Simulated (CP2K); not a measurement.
# SiF4 (silicon tetrafluoride): a chain of runs, part 4 of 4

CP2K 2026.2. Earlier steps stand in the parts before.

## (6) The doublet cation: a geometry optimisation at UPBE0-D3(0)/6-31+G(d) (spherical functions, ngrids 4, three body dispersion yes) (run 5)

File run.inp:

```
&GLOBAL
    PROJECT_NAME run
    RUN_TYPE GEO_OPT
    PRINT_LEVEL LOW
&END GLOBAL

&FORCE_EVAL
    METHOD Quickstep
    &DFT
        BASIS_SET_FILE_NAME ./6_31pgs.basis
        POTENTIAL_FILE_NAME POTENTIAL
        CHARGE 1
        MULTIPLICITY 2
        SPIN_POLARIZED T
        &QS
            METHOD GAPW
            EPS_DEFAULT 1.0E-10
        &END QS
        &MGRID
            CUTOFF 220
            REL_CUTOFF 50
            NGRIDS 4
        &END MGRID
        &POISSON
            PERIODIC NONE
            POISSON_SOLVER MULTIPOLE
        &END POISSON
        &SCF
            SCF_GUESS ATOMIC
            EPS_SCF 1.0E-07
            MAX_SCF 100
            ADDED_MOS 3
            &DIAGONALIZATION
                ALGORITHM STANDARD
            &END DIAGONALIZATION
            &MIXING
                METHOD DIRECT_P_MIXING
                ALPHA 0.4
            &END MIXING
        &END SCF
        &XC
            &XC_FUNCTIONAL
                &PBE
                    SCALE_X 0.75
                    SCALE_C 1.0
                &END PBE
            &END XC_FUNCTIONAL
            &HF
                FRACTION 0.25
                &SCREENING
                    EPS_SCHWARZ 1.0E-09
                &END SCREENING
                &MEMORY
                    MAX_MEMORY 1750
                &END MEMORY
            &END HF
            &VDW_POTENTIAL
                POTENTIAL_TYPE PAIR_POTENTIAL
                &PAIR_POTENTIAL
                    TYPE DFTD3
                    PARAMETER_FILE_NAME dftd3.dat
                    REFERENCE_FUNCTIONAL PBE0
                    R_CUTOFF 15
                    CALCULATE_C9_TERM T
                &END PAIR_POTENTIAL
            &END VDW_POTENTIAL
        &END XC
        &PRINT
            &MOMENTS
                PERIODIC F
                REFERENCE COM
                MAX_MOMENT 1
            &END MOMENTS
            &MULLIKEN OFF
            &END MULLIKEN
            &HIRSHFELD OFF
            &END HIRSHFELD
        &END PRINT
    &END DFT
    &SUBSYS
        &CELL
            ABC 10.5 10.1 10.5
            PERIODIC NONE
        &END CELL
        &COORD
            F      5.177719     4.159823     6.500728
            Si     5.032809     4.961771     5.145447
            F      3.972470     6.120575     5.329237
            F      4.549597     3.981756     4.002154
            F      6.431331     5.584811     4.749348
        &END COORD
        &TOPOLOGY
            &CENTER_COORDINATES
            &END CENTER_COORDINATES
        &END TOPOLOGY
        &KIND F
            BASIS_SET 6-31pGs
            POTENTIAL ALL
        &END KIND
        &KIND Si
            BASIS_SET 6-31pGs
            POTENTIAL ALL
        &END KIND
    &END SUBSYS
&END FORCE_EVAL

&MOTION
    &GEO_OPT
        OPTIMIZER BFGS
        MAX_ITER 60
        MAX_FORCE 4.5E-04
        RMS_FORCE 3.0E-04
    &END GEO_OPT
    &PRINT
        &TRAJECTORY
            &EACH
                GEO_OPT 1
            &END EACH
        &END TRAJECTORY
        &FORCES ON
            &EACH
                GEO_OPT 1
            &END EACH
        &END FORCES
        &RESTART OFF
        &END RESTART
        &RESTART_HISTORY OFF
        &END RESTART_HISTORY
    &END PRINT
&END MOTION
```

Launch:

```bash
OMP_NUM_THREADS=2 cp2k.psmp run.inp > run.out
```

Log:

```text
CP2K| version string:                                       CP2K version 2026.2
 CP2K| Input file name                                                   run.inp

 GLOBAL| Basis set file name                                     ./6_31pgs.basis
 GLOBAL| Potential file name                                           POTENTIAL
 GLOBAL| Coordinate file name                                      __STD_INPUT__
 GLOBAL| Method name                                                        CP2K
 GLOBAL| Project name                                                        run
 GLOBAL| Run type                                                        GEO_OPT
 GLOBAL| FFT library                                                       FFTW3
 GLOBAL| Diagonalization library                                       ScaLAPACK
 GLOBAL| Global print level                                                  LOW
 GLOBAL| Total number of message passing processes                             1
 GLOBAL| Number of threads for this process                                    2
 GLOBAL| CPU model name                                                  UNKNOWN

 GENERATE|  Preliminary Number of Bonds generated:                             0
 GENERATE|  Achieved consistency in connectivity generation.

 TOTAL NUMBERS AND MAXIMUM NUMBERS

  Total number of            - Atomic kinds:                                   2
                             - Atoms:                                          5
                             - Shell sets:                                    26
                             - Shells:                                        42
                             - Primitive Cartesian functions:                 66
                             - Cartesian basis functions:                     99
                             - Spherical basis functions:                     94

  Maximum angular momentum of the orbital basis functions:                     2

 SCF PARAMETERS         Density guess:                                    ATOMIC
                        --------------------------------------------------------
                        max_scf:                                             100
                        max_scf_history:                                       0
                        max_diis:                                              4
                        --------------------------------------------------------
                        eps_scf:                                        1.00E-07
                        eps_scf_history:                                0.00E+00
                        eps_diis:                                       1.00E-01
                        eps_eigval:                                     1.00E-05
                        --------------------------------------------------------
                        level_shift [a.u.]:                             0.000000
                        added MOs                                         3    3
                        --------------------------------------------------------
                        Mixing method:                           DIRECT_P_MIXING
                        --------------------------------------------------------
                        No outer SCF

 BFGS| Use rational function optimization for step estimation:                NO
 BFGS| Use model Hessian for initial guess:                                  YES
 BFGS| Restart Hessian:                                                       NO
 BFGS| Trust radius:                                                       0.472

 *******************************************************************************
 ***                     STARTING GEOMETRY OPTIMIZATION                      ***
 ***                                   BFGS                                  ***
 *******************************************************************************

 Extrapolation method: initial_guess

 Spin 1

 Number of electrons:                                                         25
 Number of occupied orbitals:                                                 25
 Number of molecular orbitals:                                                28

 Spin 2

 Number of electrons:                                                         24
 Number of occupied orbitals:                                                 24
 Number of molecular orbitals:                                                27

 Number of orbital functions:                                                 94
 Number of independent orbital functions:                                     94

 SCF WAVEFUNCTION OPTIMIZATION

  Step     Update method      Time    Convergence         Total energy    Change
  ------------------------------------------------------------------------------
  Decoupling Energy:                                               0.0880551799
[... 3 lines left out ...]
  Decoupling Energy:                                               0.0864863689
[... 3 lines left out ...]
  Decoupling Energy:                                               0.0860929332
[... 3 lines left out ...]
  Decoupling Energy:                                               0.0859704013
[... 3 lines left out ...]
  Decoupling Energy:                                               0.0859537278
[... 3 lines left out ...]
  Decoupling Energy:                                               0.0859577126
[... 3 lines left out ...]
  Decoupling Energy:                                               0.0859552352
[... 3 lines left out ...]
  Decoupling Energy:                                               0.0859572355
[... 3 lines left out ...]
  Decoupling Energy:                                               0.0859534211
[... 3 lines left out ...]
  Decoupling Energy:                                               0.0859513178
[... 3 lines left out ...]
  Decoupling Energy:                                               0.0859492263
[... 3 lines left out ...]
  Decoupling Energy:                                               0.0859502446
[... 3 lines left out ...]
  Decoupling Energy:                                               0.0859499562
[... 3 lines left out ...]
  Decoupling Energy:                                               0.0859501467
[... 3 lines left out ...]
  Decoupling Energy:                                               0.0859499956
[... 3 lines left out ...]
  Decoupling Energy:                                               0.0859495469
[... 3 lines left out ...]
  Decoupling Energy:                                               0.0859491993
[... 3 lines left out ...]
  Decoupling Energy:                                               0.0859488914
[... 3 lines left out ...]
  Decoupling Energy:                                               0.0859490767
[... 3 lines left out ...]
  Decoupling Energy:                                               0.0859489386
[... 3 lines left out ...]
  Decoupling Energy:                                               0.0859488715
[... 3 lines left out ...]
  Decoupling Energy:                                               0.0859489815
[... 3 lines left out ...]
  Decoupling Energy:                                               0.0859489231
[... 3 lines left out ...]
  Decoupling Energy:                                               0.0859488279
[... 3 lines left out ...]
  Decoupling Energy:                                               0.0859488489
[... 3 lines left out ...]
  Decoupling Energy:                                               0.0859489163
[... 3 lines left out ...]
  Decoupling Energy:                                               0.0859489341
[... 3 lines left out ...]
  Decoupling Energy:                                               0.0859488211
[... 3 lines left out ...]
  Decoupling Energy:                                               0.0859489369
[... 3 lines left out ...]
  Decoupling Energy:                                               0.0859488936
[... 3 lines left out ...]
  Decoupling Energy:                                               0.0859488128
[... 3 lines left out ...]
  Decoupling Energy:                                               0.0859488284
[... 3 lines left out ...]
  Decoupling Energy:                                               0.0859489138
[... 3 lines left out ...]
  Decoupling Energy:                                               0.0859488410
[... 3 lines left out ...]
  Decoupling Energy:                                               0.0859487880
[... 3 lines left out ...]
  Decoupling Energy:                                               0.0859487580
[... 3 lines left out ...]
  Decoupling Energy:                                               0.0859487992
[... 3 lines left out ...]
  Decoupling Energy:                                               0.0859487383
[... 3 lines left out ...]
  Decoupling Energy:                                               0.0859487419
[... 3 lines left out ...]
  Decoupling Energy:                                               0.0859487341
[... 3 lines left out ...]
  Decoupling Energy:                                               0.0859487163
[... 3 lines left out ...]
  Decoupling Energy:                                               0.0859487204
    83 DIIS/Diag.  0.18E-03    0.6     0.00007866      -688.0530653364 -1.76E-07
  Decoupling Energy:                                               0.0859487352
    84 DIIS/Diag.  0.11E-03    0.6     0.00001151      -688.0530654627 -1.26E-07
  Decoupling Energy:                                               0.0859487243
    85 DIIS/Diag.  0.99E-04    0.7     0.00006241      -688.0530654794 -1.67E-08
  Decoupling Energy:                                               0.0859487239
    86 DIIS/Diag.  0.93E-04    0.7     0.00021638      -688.0530655542 -7.48E-08
  Decoupling Energy:                                               0.0859487430
    87 DIIS/Diag.  0.12E-03    0.6     0.00011049      -688.0530657817 -2.28E-07
  Decoupling Energy:                                               0.0859487062
    88 DIIS/Diag.  0.14E-03    0.7     0.00008229      -688.0530657791  2.62E-09
  Decoupling Energy:                                               0.0859486873
    89 DIIS/Diag.  0.10E-03    0.6     0.00011185      -688.0530658194 -4.04E-08
  Decoupling Energy:                                               0.0859487043
    90 DIIS/Diag.  0.81E-04    0.6     0.00006505      -688.0530658985 -7.91E-08
  Decoupling Energy:                                               0.0859487012
    91 DIIS/Diag.  0.53E-04    0.6     0.00005760      -688.0530658623  3.63E-08
  Decoupling Energy:                                               0.0859486959
    92 DIIS/Diag.  0.91E-04    0.6     0.00006346      -688.0530658816 -1.93E-08
  Decoupling Energy:                                               0.0859487074
    93 DIIS/Diag.  0.63E-04    0.6     0.00005772      -688.0530658804  1.22E-09
  Decoupling Energy:                                               0.0859487250
    94 DIIS/Diag.  0.76E-04    0.6     0.00008451      -688.0530658819 -1.52E-09
  Decoupling Energy:                                               0.0859486866
    95 DIIS/Diag.  0.69E-04    0.7     0.00001798      -688.0530659400 -5.81E-08
  Decoupling Energy:                                               0.0859487059
    96 DIIS/Diag.  0.35E-04    0.7     0.00009578      -688.0530659509 -1.09E-08
  Decoupling Energy:                                               0.0859486910
    97 DIIS/Diag.  0.89E-04    0.7     0.00006475      -688.0530659771 -2.63E-08
  Decoupling Energy:                                               0.0859486909
    98 DIIS/Diag.  0.34E-04    0.7     0.00007277      -688.0530659845 -7.36E-09
  Decoupling Energy:                                               0.0859486982
    99 DIIS/Diag.  0.54E-04    0.6     0.00001440      -688.0530660070 -2.25E-08
  Decoupling Energy:                                               0.0859487042
   100 DIIS/Diag.  0.48E-04    0.6     0.00003205      -688.0530660054  1.60E-09

  Leaving inner SCF loop after reaching   100 steps.

  Electronic density on regular grids:        -31.6272765253       17.3727234747
  Core density on regular grids:               50.0000000000        0.0000000000
  Hard and soft densities (Lebedev):          -76.1421192540      -58.7694008338
  Total Rho_soft + Rho1_hard - Rho1_soft      -48.9999949455
  Total charge density (r-space):               1.0000050545
  Total Rho_soft + Rho0_soft (g-space):         1.0000043522

  Overlap energy of the core charge distribution:               0.00000019879816
  Self energy of the core charge distribution:               -543.91396598392032
  Core Hamiltonian energy:                                   -181.09184415545741
  Hartree energy:                                              69.74220638506776
  Exchange-correlation energy:                                -14.94646240942174
  Hartree-Fock Exchange energy:                               -15.04536808388460
  Dispersion energy:                                           -0.00117944931970

  GAPW| Exc from hard and soft atomic rho1:                   -31.95104346454311
  GAPW| local Eh = 1 center integrals:                         29.15459095728772

  Total energy:                                              -688.05306600539325

 *******************************************************************************
 *   ___                                                                       *
 *  /   \                                                                      *
 * [ABORT]                                                                     *
 *  \___/     SCF run NOT converged. To continue the calculation regardless,   *
 *    |             please set the keyword IGNORE_CONVERGENCE_FAILURE.         *
 *  O/|                                                                        *
 * /| |                                                                        *
 * / \                                                            qs_scf.F:702 *
 *******************************************************************************

 ===== Routine Calling Stack =====

            7 scf_env_do_scf
            6 qs_energies
            5 qs_forces
            4 cp_eval_at
            3 geoopt_bfgs
            2 cp_geo_opt
            1 CP2K

Program received signal SIGABRT: Process abort signal.
```

Run time: 68 s. Hardware: 2 threads of Arm Neoverse V2, shared host; peak memory 0.79 GiB.

No converged result was reached.

## (7) What came out

This closing draws on all 4 parts.

```
                                                 quantity                      value
       run 1, PBE0-D3(0)/6-31+G*: total energy at the end              -688.62247 Eh
                 run 1, PBE0-D3(0)/6-31+G*: dipole moment                     0.00 D
             run 1, PBE0-D3(0)/6-31+G*: dispersion energy               -3.10 kJ/mol
                      doublet cation, run 4: total energy              -688.05304 Eh
doublet cation, run 4: HOMO energy (highest over α and β)                  -20.13 eV
 doublet cation, run 4: LUMO energy (lowest over α and β)                  -18.14 eV
                 doublet cation, run 4: dispersion energy               -3.10 kJ/mol
                              doublet cation, run 4: ⟨S²⟩                      0.757
          doublet cation, run 4: largest force on an atom                 0.377 eV/Å
                                    doublet cation, run 2  no result (not converged)
                                    doublet cation, run 3  no result (not converged)
                                    doublet cation, run 5  no result (not converged)
```

**Reading.** The optimisation (run 1, PBE0-D3(0)/6-31+G*) took 3 steps and changed the energy by -0.034 eV. 3 of the 5 runs did not end normally.
